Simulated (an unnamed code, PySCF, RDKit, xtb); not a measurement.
# ScSiH3Cl2O: ranking a sample of isomers, part 2 of 2

Which of a sample of isomers of ScSiH3Cl2O is the most stable in the gas at 298.15 K, and what are its properties? The sample is small against all isomers, and the most stable one of this formula need not be in it. One structure proposed beforehand is put among the starts (marked given), to see whether the search confirms or beats it.

xtb, the unnamed code and PySCF; isolated molecules.

### Step 11. c286t at CCSD(T)/def2-SVP

Contents of input.yaml:

```yaml
basis:
  gaussian:
    orbitals: def2-SVP
crystal:
  periodic: [false, false, false]
  atoms:
    - {symbol: Cl, position_ang: [1.188683, -1.629249, -1.672514]}
    - {symbol: Cl, position_ang: [-0.476137, 1.979668, -1.490901]}
    - {symbol: O, position_ang: [-1.442027, -0.743208, -0.090362]}
    - {symbol: Sc, position_ang: [0.497998, 0.186763, -0.445535]}
    - {symbol: Si, position_ang: [1.771908, 0.534721, 1.776380]}
    - {symbol: H, position_ang: [-2.165029, -0.208129, -0.448761]}
    - {symbol: H, position_ang: [-1.487700, -1.610073, -0.520126]}
    - {symbol: H, position_ang: [2.112306, 1.489505, 2.891818]}
magnetization:
  spin_polarized: true
  initial_magnetization: 2
correlation:
  method: ccsd_t
  frozen_orbitals: {Si: 5, O: 1, Sc: 5, H: 0, Cl: 5}
scf:
  omitted_lower_state_checks: [cluster_reference]
```

The run is started by

```bash
$ dft run input.yaml --threads 2 --pin off --max-ram 5220MiB --events-out events.jsonl --progress --plain --runs-dir runs
```

The program printed, cut to the lines that bear on the results:

```text
Warning: RAYON_NUM_THREADS=2 ignored (pool sized by the plan → 2); use --threads N
Functional definition: HF
  name "HF"
[...]
1117 factors; integrals over basis functions are off by at most 1.2e-3 eV
[...]
mean field -55618.54951064 eV, -2043.9439949093 hartree, gradient 3.3e-6 eV, S^2 2.037767; 0 other end points of the search recorded, 0 dependent functions left out
21 core orbitals not correlated: weight in the atoms' cores, before any rotation towards them, 1.000 or more for the frozen orbitals, at most 0.000 for the correlated occupied ones
reference -55618.54951064 eV, -2043.9439949093 hartree; 20, 18 occupied and 73, 75 virtual orbitals, 1117 factors
second order -20.24203050 eV of doubles, -0.00000000 eV of singles
cycle   1  -21.27599456 eV  change    -1.0e0 eV  update   1.2e-1
[...]
cycle  13  -21.89120001 eV  change   -2.0e-5 eV  update   1.2e-5
perturbative correction -0.56568300 eV, -0.0207884669 hartree
Total energy: -55641.00639366 eV, -2044.7692701384 hartree
Checks for a lower state left out: cluster_reference
```

It took 30 s on 2 threads of Intel Xeon 6975P-C (Granite Rapids), shared host; peak memory 1.1 GiB.

### Step 12. The ranking

Energies in kcal/mol from c573c; G adds the thermal terms to the CCSD(T)/def2-SVP + MP2/def2-TZVPP - MP2/def2-SVP energy. The columns left of the relaxed level are at the tight-binding geometries.

```
label                        SMILES     spin  r2SCAN-D4/def2-SVP  PBE0-D4/def2-SVP  HF/def2-SVP  MP2/def2-SVP  CCSD(T)/def2-SVP + MP2/def2-TZVPP - MP2/def2-SVP      G  share at equilibrium     T1
c573c       [SiH3][O][Sc]([Cl])[Cl]  singlet                 0.0               0.0          0.0           0.0                                               0.0    0.0               100.0 %  0.014
c286t  [OH2][Sc]([SiH])([Cl])[Cl] ‡  triplet                90.1              80.5         78.8          87.7                                              88.5   88.9               < 0.1 %  0.016
 c002       [SiH3][O][Sc]([Cl])[Cl]  triplet                96.9              92.5         84.7         120.3                                             105.1  102.2               < 0.1 %  0.055
```

‡ marks the bonded skeleton alone, with all bonds drawn single: no Lewis structure was assigned that passes a check against the bond lengths.

Lowest found: c573c, `[SiH3][O][Sc]([Cl])[Cl]`, a singlet. Bond lengths: Cl1–Sc4 2.285 Å, Cl2–Sc4 2.285 Å, O3–Sc4 1.838 Å, O3–Si5 1.668 Å, Si5–H6 1.492 Å, Si5–H7 1.493 Å, Si5–H8 1.493 Å. Angles: Cl1–Sc4–Cl2 122.8°, Cl1–Sc4–O3 118.6°, Cl2–Sc4–O3 118.7°, Sc4–O3–Si5 178.7°, O3–Si5–H6 109.8°, O3–Si5–H7 109.5°, O3–Si5–H8 109.5°, H6–Si5–H7 109.3°, H6–Si5–H8 109.3°, H7–Si5–H8 109.4°.

```xyz
8

Cl    1.7893   -2.3917    2.5449
Cl   -0.2175   -3.2781   -0.8134
O     0.2459    0.0150    0.4389
Sc    0.5830   -1.7714    0.7064
Si   -0.0423    1.6442    0.2277
H    -0.7605    1.8688   -1.0612
H     1.2557    2.3811    0.2040
H    -0.8802    2.1511    1.3544
```

### Step 13. Density, orbitals and dipole (PBE0/def2-TZVPD)

Contents of input.yaml:

```yaml
crystal:
  periodic: [false, false, false]
  atoms:
    - {symbol: Cl, position_ang: [1.789332, -2.391731, 2.544869]}
    - {symbol: Cl, position_ang: [-0.217497, -3.278067, -0.813359]}
    - {symbol: O, position_ang: [0.245928, 0.015034, 0.438911]}
    - {symbol: Sc, position_ang: [0.582972, -1.771381, 0.706404]}
    - {symbol: Si, position_ang: [-0.042332, 1.644216, 0.227701]}
    - {symbol: H, position_ang: [-0.760496, 1.868754, -1.061209]}
    - {symbol: H, position_ang: [1.255668, 2.381146, 0.204047]}
    - {symbol: H, position_ang: [-0.880232, 2.151107, 1.354438]}
basis:
  gaussian:
    orbitals: def2-TZVPD
hamiltonian:
  xc: {name: PBE0}
output: {forces: true, orbitals: {seedname: orbitals}}
```

The run is started by

```bash
$ dft run input.yaml --threads 2 --pin off --max-ram 5220MiB --events-out events.jsonl --progress --plain --runs-dir runs
```

The program printed, cut to the lines that bear on the results:

```text
Warning: RAYON_NUM_THREADS=2 ignored (pool sized by the plan → 2); use --threads N
[... 2 set-up lines as earlier in the session ...]
[...]
1809 factors; their error is unknown
[...]
mean field -55709.26409636 eV, -2047.2776944457 hartree, gradient 3.0e-5 eV, S^2 0.000000; 0 other end points of the search recorded, 0 dependent functions left out
[...]
reference -55709.26415597 eV, -2047.2776966362 hartree; 40, 40 occupied and 210, 210 virtual orbitals, 1809 factors
Total energy: -55709.26415597 eV, -2047.2776966362 hartree
Atom 0 at     1.789332    -2.391731     2.544869 Å, force     0.091201    -0.046266     0.139614 eV/Å
Atom 1 at    -0.217497    -3.278067    -0.813359 Å, force    -0.061551    -0.111997    -0.115743 eV/Å
Atom 2 at     0.245928     0.015034     0.438911 Å, force    -0.178182     0.992735    -0.132542 eV/Å
Atom 3 at     0.582972    -1.771381     0.706404 Å, force     0.024623    -0.130142     0.018558 eV/Å
Atom 4 at    -0.042332     1.644216     0.227701 Å, force     0.086734    -0.489526     0.063703 eV/Å
Atom 5 at    -0.760496     1.868754    -1.061209 Å, force     0.068231    -0.049180     0.117085 eV/Å
Atom 6 at     1.255668     2.381146     0.204047 Å, force    -0.110908    -0.092989     0.006052 eV/Å
Atom 7 at    -0.880232     2.151107     1.354438 Å, force     0.079852    -0.072635    -0.096727 eV/Å
Dipole moment:    -0.078241     0.412931    -0.059294 e Å
```

It took 8.1 s on 2 threads of Intel Xeon 6975P-C (Granite Rapids), shared host; peak memory 0.97 GiB.

### Step 14. Electronic excitations (TD-PBE0/def2-SVPD)

An in-house driver calls PySCF's response routines at TD-PBE0/def2-SVPD; it has no typed input.

The program printed:

```text
coarse grid: 39080 points
cycle   1  E = -2046.2854657537  dE =  3.255e-01  |g| = 1.234e+00  |ddm| = 5.524e+00
cycle   2  E = -2045.7654555024  dE =  5.200e-01  |g| = 1.891e+00  |ddm| = 6.248e+00
cycle   3  E = -2046.6457810278  dE = -8.803e-01  |g| = 4.331e-01  |ddm| = 2.994e+00
cycle   4  E = -2046.6659717684  dE = -2.019e-02  |g| = 3.298e-01  |ddm| = 1.527e+00
cycle   5  E = -2046.6915706027  dE = -2.560e-02  |g| = 2.557e-02  |ddm| = 4.122e-01
cycle   6  E = -2046.6917391428  dE = -1.685e-04  |g| = 3.812e-03  |ddm| = 6.184e-02
cycle   7  E = -2046.6917429408  dE = -3.798e-06  |g| = 1.369e-03  |ddm| = 7.105e-03
final grid: 75784 points
cycle   8  E = -2046.6916908147  dE =  1.621e-07  |g| = 1.596e-03  |ddm| = 7.659e-03
cycle   9  E = -2046.6916898173  dE =  9.974e-07  |g| = 2.416e-03  |ddm| = 9.257e-03
cycle  10  E = -2046.6916915386  dE = -1.721e-06  |g| = 2.618e-04  |ddm| = 5.919e-03
cycle  11  E = -2046.6916915582  dE = -1.963e-08  |g| = 1.621e-05  |ddm| = 4.591e-04
cycle  12  E = -2046.6916915583  dE = -4.093e-11  |g| = 1.343e-05  |ddm| = 6.231e-05
converged SCF energy = -2046.6916915583

Static polarisability (au): isotropic 92.045, principal 69.413 98.808 107.914

Singlet excitations
state   eV       nm        f      main configurations
  1   4.7734    259.7   0.00108   H->L 0.97
  2   5.1475    240.9   0.02578   H-1->L 0.51, H-3->L 0.40, H-5->L 0.08
  3   5.1493    240.8   0.00298   H-5->L 0.91
  4   5.1640    240.1   0.00425   H-4->L 0.99
  5   5.1900    238.9   0.00201   H-2->L 0.92
  6   5.2611    235.7   0.00004   H-3->L 0.56, H-1->L 0.39
  7   5.3081    233.6   0.00017   H->L+1 0.92
  8   5.6199    220.6   0.00003   H-4->L+1 0.60, H->L+2 0.38

Triplet excitations (Tamm-Dancoff, eV): 4.7614 5.0278 5.0561
```

The roots found:

| excited state | energy (eV) | strength |
| --- | --- | --- |
| 1 | 4.773 | 0.0011 |
| 2 | 5.147 | 0.0258 |
| 3 | 5.149 | 0.0030 |
| 4 | 5.164 | 0.0043 |
| 5 | 5.190 | 0.0020 |
| 6 | 5.261 | 0.0000 |
| 7 | 5.308 | 0.0002 |
| 8 | 5.620 | 0.0000 |

### Step 15. NMR shieldings (GIAO PBE0/pcSseg-1)

An in-house driver calls PySCF's response routines at GIAO PBE0/pcSseg-1; it has no typed input.

The program printed:

```text
coarse grid: 39080 points
cycle   1  E = -2046.7140029995  dE =  2.749e-01  |g| = 1.257e+00  |ddm| = 3.294e+00
cycle   2  E = -2046.2702421235  dE =  4.438e-01  |g| = 1.877e+00  |ddm| = 2.709e+00
cycle   3  E = -2047.0239656375  dE = -7.537e-01  |g| = 4.150e-01  |ddm| = 1.929e+00
cycle   4  E = -2047.0434791628  dE = -1.951e-02  |g| = 2.663e-01  |ddm| = 4.010e-01
cycle   5  E = -2047.0576839335  dE = -1.420e-02  |g| = 4.631e-02  |ddm| = 1.882e-01
cycle   6  E = -2047.0581622884  dE = -4.784e-04  |g| = 6.353e-03  |ddm| = 4.552e-02
cycle   7  E = -2047.0581712034  dE = -8.915e-06  |g| = 2.428e-03  |ddm| = 8.431e-03
final grid: 75784 points
cycle   8  E = -2047.0581771895  dE =  7.031e-07  |g| = 3.220e-03  |ddm| = 5.031e-03
cycle   9  E = -2047.0581725080  dE =  4.681e-06  |g| = 5.932e-03  |ddm| = 6.104e-03
cycle  10  E = -2047.0581793522  dE = -6.844e-06  |g| = 7.545e-04  |ddm| = 3.582e-03
cycle  11  E = -2047.0581794553  dE = -1.031e-07  |g| = 1.630e-04  |ddm| = 6.468e-04
cycle  12  E = -2047.0581794626  dE = -7.337e-09  |g| = 1.391e-05  |ddm| = 1.482e-04
cycle  13  E = -2047.0581794627  dE = -4.093e-11  |g| = 2.339e-06  |ddm| = 1.145e-05
converged SCF energy = -2047.0581794627

GIAO shielding tensors (ppm)
atom      isotropic    diamagn.    paramagn.     s11        s22        s33       span
  0 Cl     462.099    1149.382    -687.284     -6.424    333.506   1059.214   1065.638
  1 Cl     461.391    1149.488    -688.097     -5.568    331.204   1058.538   1064.105
  2 O       24.632     402.459    -377.828   -182.518    -42.133    298.546    481.064
  3 Sc     437.219    1510.678   -1073.460    -32.400    591.694    752.362    784.763
  4 Si     384.014     877.283    -493.269    340.924    344.975    466.144    125.219
  5 H       26.299      28.115      -1.815     23.570     25.148     30.179      6.609
  6 H       26.346      27.679      -1.332     23.752     25.038     30.249      6.497
  7 H       26.360      27.692      -1.332     23.788     25.017     30.274      6.486
```

Isotropic shieldings, averaged over atoms that the bond graph makes equivalent (absolute, not shifts):

```csv
atoms,shielding (ppm)
"Cl1, Cl2",461.7
O3,24.6
Sc4,437.2
Si5,384.0
"H6, H7, H8",26.34
```

### Step 16. The cation at the same geometry (PBE0/def2-TZVPD)

Changes to input.yaml since step 13:

```diff
@@ -14,4 +14,7 @@
     orbitals: def2-TZVPD
+total_charge: 1
+magnetization:
+  spin_polarized: true
+  initial_magnetization: 1
 hamiltonian:
-  xc: {name: PBE0}
-output: {forces: true, orbitals: {seedname: orbitals}}
+  xc: pbe0
```

The run is started by

```bash
$ dft run input.yaml --threads 2 --pin off --max-ram 5220MiB --events-out events.jsonl --progress --plain --runs-dir runs
```

The program printed:

```text
Warning: RAYON_NUM_THREADS=2 ignored (pool sized by the plan → 2); use --threads N
[... 2 set-up lines as earlier in the session ...]
  parameter a = 0.25
  parameter kappa = 0.804
  parameter beta = 0.06672455060314922
  exchange = (1 - a)*pbe_x(kappa = kappa, mu = beta*pi^2/3) + a*exact_x
  correlation = pbe_c(beta = beta)
1809 factors; their error is unknown
mean field evaluation 1: about -55685.3368 eV, gradient 6.1e1 eV
mean field evaluation 2: about -55506.9473 eV, gradient 1.8e2 eV
mean field evaluation 4: about -55694.9307 eV, gradient 2.0e1 eV
mean field evaluation 8: about -55698.4567 eV, gradient 2.6e0 eV
mean field evaluation 16: about -55698.6173 eV, gradient 1.4e-2 eV
mean field evaluation 32: about -55698.6173 eV, gradient 4.4e-5 eV
mean field evaluation 64: about -55698.6001 eV, gradient 6.6e-1 eV
mean field -55698.61726721 eV, -2046.8864306913 hartree, gradient 9.3e-6 eV, S^2 0.761387; 9 other end points of the search recorded, 0 dependent functions left out
reference -55698.61732864 eV, -2046.8864329488 hartree; 40, 39 occupied and 210, 211 virtual orbitals, 1809 factors
Total energy: -55698.61732864 eV, -2046.8864329488 hartree
```

Run time: 51 s. Hardware: 2 threads of Intel Xeon 6975P-C (Granite Rapids), shared host; peak memory 1.4 GiB.

Difference from the parent: 10.65 eV.

### Step 17. The anion at the same geometry (PBE0/def2-TZVPD)

Changes to input.yaml since step 16:

```diff
@@ -14,3 +14,3 @@
     orbitals: def2-TZVPD
-total_charge: 1
+total_charge: -1
 magnetization:
@@ -20 +20,3 @@
   xc: pbe0
+scf:
+  lower_state_search: "off"
```

The run is started by

```bash
$ dft run input.yaml --threads 2 --pin off --max-ram 5220MiB --events-out events.jsonl --progress --plain --runs-dir runs
```

The program printed, cut to the lines that bear on the results:

```text
Warning: RAYON_NUM_THREADS=2 ignored (pool sized by the plan → 2); use --threads N
[... 2 set-up lines as earlier in the session ...]
[...]
1809 factors; their error is unknown
[...]
mean field -55710.50999675 eV, -2047.3234804405 hartree, gradient 6.6e-6 eV, S^2 0.751608; 0 other end points of the search recorded, 0 dependent functions left out
reference -55710.51004839 eV, -2047.3234823382 hartree; 41, 40 occupied and 209, 210 virtual orbitals, 1809 factors
Total energy: -55710.51004839 eV, -2047.3234823382 hartree
Checks for a lower state left out: stability, starts, cluster_reference, orbital_swaps, neighbouring_geometries, increment
```

Run time: 7.8 s. Hardware: 2 threads of Intel Xeon 6975P-C (Granite Rapids), shared host; peak memory 1 GiB.

Parent less the species with the added electron: 1.25 eV.

### Step 18. The triplet at the same geometry (PBE0/def2-TZVPD)

Changes to input.yaml since step 17:

```diff
@@ -12,11 +12,4 @@
 basis:
-  gaussian:
-    orbitals: def2-TZVPD
-total_charge: -1
-magnetization:
-  spin_polarized: true
-  initial_magnetization: 1
-hamiltonian:
-  xc: pbe0
-scf:
-  lower_state_search: "off"
+  gaussian: {orbitals: def2-TZVPD}
+magnetization: {spin_polarized: true, initial_magnetization: 2}
+hamiltonian: {xc: pbe0}
```

The run is started by

```bash
$ dft run input.yaml --threads 2 --pin off --max-ram 5220MiB --events-out events.jsonl --progress --plain --runs-dir runs
```

The program printed, cut to the lines that bear on the results:

```text
Warning: RAYON_NUM_THREADS=2 ignored (pool sized by the plan → 2); use --threads N
[... 7 set-up lines as earlier in the session ...]
1809 factors; their error is unknown
mean field evaluation 1: about -55696.5148 eV, gradient 4.6e1 eV
mean field evaluation 2: about -55646.0169 eV, gradient 1.1e2 eV
mean field evaluation 4: about -55703.2496 eV, gradient 1.4e1 eV
mean field evaluation 8: about -55704.3814 eV, gradient 1.4e0 eV
mean field evaluation 16: about -55704.5112 eV, gradient 9.5e-3 eV
mean field evaluation 32: about -55704.5113 eV, gradient 2.9e-5 eV
mean field -55704.51125363 eV, -2047.1030306972 hartree, gradient 1.3e-5 eV, S^2 2.008618; 7 other end points of the search recorded, 0 dependent functions left out
reference -55704.51131006 eV, -2047.1030327706 hartree; 41, 39 occupied and 209, 211 virtual orbitals, 1809 factors
Total energy: -55704.51131006 eV, -2047.1030327706 hartree
```

Run time: 40 s. Hardware: 2 threads of Intel Xeon 6975P-C (Granite Rapids), shared host; peak memory 1.3 GiB.

It lies 4.75 eV above the singlet.

### Step 19. Outcome

The summary covers parts 1 to 2.

| quantity | value |
| --- | --- |
| lowest structure found | [SiH3][O][Sc]([Cl])[Cl], singlet |
| next finalist | [OH2][Sc]([SiH])([Cl])[Cl] ‡, triplet, 88.9 kcal/mol higher in G |
| share at equilibrium, among the finalists | 100.0 % |
| funnel | 10 starts, 5 minima at GFN2-xTB, 5 screening runs, 3 relaxed, 3 ranked |
| dipole moment (PBE0/def2-TZVPD) | 2.04 D |
| HOMO energy (PBE0/def2-TZVPD) | -8.94 eV |
| LUMO energy (PBE0/def2-TZVPD) | -2.75 eV |
| HOMO–LUMO gap (PBE0/def2-TZVPD) | 6.19 eV |
| lowest excitation (TD-PBE0/def2-SVPD) | 4.77 eV (f = 0.001) |
| lowest triplet excitation, same level, Tamm-Dancoff | 4.76 eV |
| vertical ionisation energy | 10.65 eV |
| vertical electron affinity | 1.25 eV |
| vertical triplet less singlet | +4.75 eV |

What this shows: `[SiH3][O][Sc]([Cl])[Cl]` comes out lowest. Among the finalists first place is clear (88.9 kcal/mol); structures outside the list aren't covered. r2SCAN-D4/def2-SVP, PBE0-D4/def2-SVP, HF/def2-SVP and MP2/def2-SVP already put its bonding pattern lowest among the structures in one piece. A large T1 diagnostic among the finalists warns that one reference determinant may not suffice. It concerns: the finalist [SiH3][O][Sc]([Cl])[Cl] (triplet). The structure proposed beforehand is the winner. The search is not exhaustive (a finite list of starts, one conformer a finalist), so a lower isomer can't be ruled out. Only 1 drawn pattern was tried, so whole families of isomers are missing, and the result ranks this sample alone. The lowest isomer need not be the one that is made and kept in a bottle, which depends on barriers.

‡ marks the bonded skeleton alone, with all bonds drawn single: no Lewis structure was assigned that passes a check against the bond lengths.
